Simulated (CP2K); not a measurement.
# CH6Sn (SMILES [CH3][SnH3]): PM6

What is the vertical ionisation energy of CH6Sn at PM6? 

The calculation is run with CP2K 2026.2.

2 further runs of the same task are left out: 1 that didn't finish, 1 set aside as unsound or not needed.

### 1 The system as given

The species is CH6Sn (8 atoms), meant as a singlet with charge 0. SMILES: `[CH3][SnH3]`. The coordinates come from a PBE0-D4/def2-TZVP relaxation.

Bond lengths: C1–Sn2 2.140 Å, C1–H3 1.090 Å, C1–H4 1.090 Å, C1–H5 1.090 Å, Sn2–H6 1.709 Å, Sn2–H7 1.709 Å, Sn2–H8 1.709 Å. Some angles: C1–Sn2–H6 110.1°, C1–Sn2–H7 110.1°, C1–Sn2–H8 110.1°, Sn2–C1–H3 110.0°, Sn2–C1–H4 110.0°, Sn2–C1–H5 110.0°, H6–Sn2–H7 108.8°, H6–Sn2–H8 108.8°, H7–Sn2–H8 108.8°, H3–C1–H4 109.0°.

### 2 The energy at PM6

Contents of job.inp:

```
&GLOBAL
  PROJECT job
  RUN_TYPE ENERGY
  PRINT_LEVEL MEDIUM
&END GLOBAL

&FORCE_EVAL
  METHOD Quickstep
  &DFT
    CHARGE 0
    MULTIPLICITY 1
    &QS
      METHOD PM6
      EPS_DEFAULT 1.0E-10
      &SE
        &COULOMB
          CUTOFF [angstrom] 50
          RC_RANGE [angstrom] 0
        &END COULOMB
        &EXCHANGE
          CUTOFF [angstrom] 50
          RC_RANGE [angstrom] 0
        &END EXCHANGE
      &END SE
    &END QS
    &POISSON
      PERIODIC NONE
      POISSON_SOLVER ANALYTIC
    &END POISSON
    &SCF
      SCF_GUESS ATOMIC
      EPS_SCF 1.0E-06
      MAX_SCF 40
      &OT ON
        MINIMIZER DIIS
        PRECONDITIONER FULL_SINGLE_INVERSE
      &END OT
      &OUTER_SCF
        EPS_SCF 1.0E-06
        MAX_SCF 8
      &END OUTER_SCF
    &END SCF
    &PRINT
      &MOMENTS
        PERIODIC F
        REFERENCE COM
        MAX_MOMENT 1
      &END MOMENTS
      &MO_CUBES
        NLUMO 3
        NHOMO -1
        WRITE_CUBE F
      &END MO_CUBES
      &HIRSHFELD OFF
      &END HIRSHFELD
    &END PRINT
  &END DFT
  &SUBSYS
    &CELL
      ABC [angstrom] 11.8 11 10.9
      PERIODIC NONE
    &END CELL
    &COORD
      UNIT bohr
      C      2.0683052     0.6942854    -0.2090037
      Sn    -1.7374142    -0.6219089     0.1551465
      H      2.4575888     1.1861811    -2.1709174
      H      3.3812870    -0.7770554     0.3855041
      H      2.3519531     2.3606459     0.9681067
      H     -3.8021290     1.6758091    -0.7889607
      H     -2.1858462    -3.2435259    -1.6776989
      H     -2.3597010    -1.3823347     3.2321876
    &END COORD
    &TOPOLOGY
      &CENTER_COORDINATES
      &END CENTER_COORDINATES
    &END TOPOLOGY
  &END SUBSYS
&END FORCE_EVAL
```

The run is started by

```bash
$ OMP_NUM_THREADS=1 cp2k.psmp -i job.inp > job.out 2>&1
```

Log (excerpt; [...] marks lines left out):

```text
CP2K| version string:                                       CP2K version 2026.2
[...]
 GLOBAL| Method name                                                        CP2K
[...]
 GLOBAL| Run type                                                         ENERGY
[...]
                             - Atoms:                                          8
[...]
                             - Spherical basis functions:                     14
[...]
 Number of electrons:                                                         14
[...]
     1 OT DIIS     0.80E-01    0.0     0.34376975        -7.4473053523 -7.45E+00
[...]
     7 OT DIIS     0.80E-01    0.0     0.00000054       -10.1663343988 -3.66E-11
  *** SCF run converged in     7 steps ***
  Core-core repulsion energy [eV]:                            490.98533979871848
  Core Hamiltonian energy [eV]:                              -420.73617763141851
  Two-electron integral energy [eV]:                         -693.77837981463688
  Electronic energy [eV]:                                    -767.62536753873690
  Total energy [eV]:                                         -276.64002774001847
  Atomic reference energy [eV]:                               278.12025904479776
  Heat of formation [kcal/mol]:                                34.13494751064253
[...]
 SE_DIPOLE| Moment [Debye]          0.39920823       0.13802761      -0.03802166
 SE_DIPOLE| Derivative [a.u.]       0.00000000       0.00000000       0.00000000
 *** WARNING in qs_scf_post_se.F:140 :: Printing of MO cube files not ***
 *** implemented for Semi-Empirical method.                           ***
 ENERGY| Total FORCE_EVAL ( QS ) energy [hartree]            -10.166334398805850
[...]
```

Run time: 0.58 s. Hardware: 1 thread of Arm Neoverse V1, shared host.

### 3 The doublet cation at the same level

Contents of job.inp:

```
&GLOBAL
    PROJECT_NAME job
    RUN_TYPE ENERGY
    PRINT_LEVEL MEDIUM
&END GLOBAL

&FORCE_EVAL
    METHOD QUICKSTEP
    &DFT
        CHARGE 1
        MULTIPLICITY 2
        UNRESTRICTED_KOHN_SHAM T
        ! Quickstep
        &QS
            METHOD PM6
            EPS_DEFAULT 1.0E-10
            &SE
                &COULOMB
                    CUTOFF [angstrom] 50
                    RC_RANGE [angstrom] 0
                &END COULOMB
                &EXCHANGE
                    CUTOFF [angstrom] 50
                    RC_RANGE [angstrom] 0
                &END EXCHANGE
            &END SE
        &END QS
        ! cluster boundary conditions
        &POISSON
            PERIODIC NONE
            POISSON_SOLVER ANALYTIC
        &END POISSON
        ! self-consistent field
        &SCF
            SCF_GUESS ATOMIC
            EPS_SCF 1.0E-06
            MAX_SCF 40
            &OT ON
                MINIMIZER DIIS
                PRECONDITIONER FULL_SINGLE_INVERSE
            &END OT
            &OUTER_SCF
                EPS_SCF 1.0E-06
                MAX_SCF 8
            &END OUTER_SCF
        &END SCF
        &PRINT
            &MOMENTS
                PERIODIC F
                REFERENCE COM
                MAX_MOMENT 1
            &END MOMENTS
            &MO_CUBES
                NLUMO 3
                NHOMO -1
                WRITE_CUBE F
            &END MO_CUBES
            &HIRSHFELD OFF
            &END HIRSHFELD
        &END PRINT
    &END DFT
    &SUBSYS
        ! box in angstrom
        &CELL
            ABC [angstrom] 11.8 11 10.9
            PERIODIC NONE
        &END CELL
        &COORD
            UNIT bohr
            C      2.0683052     0.6942854    -0.2090037
            Sn    -1.7374142    -0.6219089     0.1551465
            H      2.4575888     1.1861811    -2.1709174
            H      3.3812870    -0.7770554     0.3855041
            H      2.3519531     2.3606459     0.9681067
            H     -3.8021290     1.6758091    -0.7889607
            H     -2.1858462    -3.2435259    -1.6776989
            H     -2.3597010    -1.3823347     3.2321876
        &END COORD
        &TOPOLOGY
            &CENTER_COORDINATES
            &END CENTER_COORDINATES
        &END TOPOLOGY
    &END SUBSYS
&END FORCE_EVAL
```

The run is started by

```bash
$ OMP_NUM_THREADS=1 cp2k.psmp -i job.inp -o job.out
```

Log (excerpt; [...] marks lines left out):

```text
CP2K| version string:                                       CP2K version 2026.2
[...]
 GLOBAL| Method name                                                        CP2K
[...]
 GLOBAL| Run type                                                         ENERGY
[...]
                             - Atoms:                                          8
[...]
                             - Spherical basis functions:                     14
[...]
 Number of electrons:                                                          7
[...]
     1 OT DIIS     0.80E-01    0.0     0.19579388        -7.1436201584 -7.14E+00
[...]
    13 OT DIIS     0.80E-01    0.0     0.00000068        -9.7872469350 -1.56E-10
  *** SCF run converged in    13 steps ***
  Core-core repulsion energy [eV]:                            490.98533979871848
  Core Hamiltonian energy [eV]:                              -394.98881271217164
  Two-electron integral energy [eV]:                         -724.64212066495600
  Electronic energy [eV]:                                    -757.30987304464963
  Total energy [eV]:                                         -266.32453324593115
  Atomic reference energy [eV]:                               278.12025904479776
  Heat of formation [kcal/mol]:                               272.01592054849920
[...]
 SE_DIPOLE| Moment [Debye]         -3.20830860      -1.10982406       0.30700650
 SE_DIPOLE| Derivative [a.u.]       0.00000000       0.00000000       0.00000000
 *** WARNING in qs_scf_post_se.F:140 :: Printing of MO cube files not ***
 *** implemented for Semi-Empirical method.                           ***
 ENERGY| Total FORCE_EVAL ( QS ) energy [hartree]             -9.787246934953771
[...]
```

It took 2.2 s on 1 thread of Arm Neoverse V1, shared host.

### 4 Outcome

Level: PM6.

| quantity | value |
| --- | --- |
| singlet CH6Sn: total energy | -10.16633 Eh |
| singlet CH6Sn: dipole moment | 0.42 D |
| singlet CH6Sn: heat of formation | 34.1 kcal/mol |
| doublet cation: total energy | -9.78725 Eh |
| doublet cation: heat of formation | 272.0 kcal/mol |
| vertical ionisation energy (to the doublet cation) | 10.315 eV |

What this shows: The vertical ionisation energy comes to 10.32 eV (238 kcal/mol).
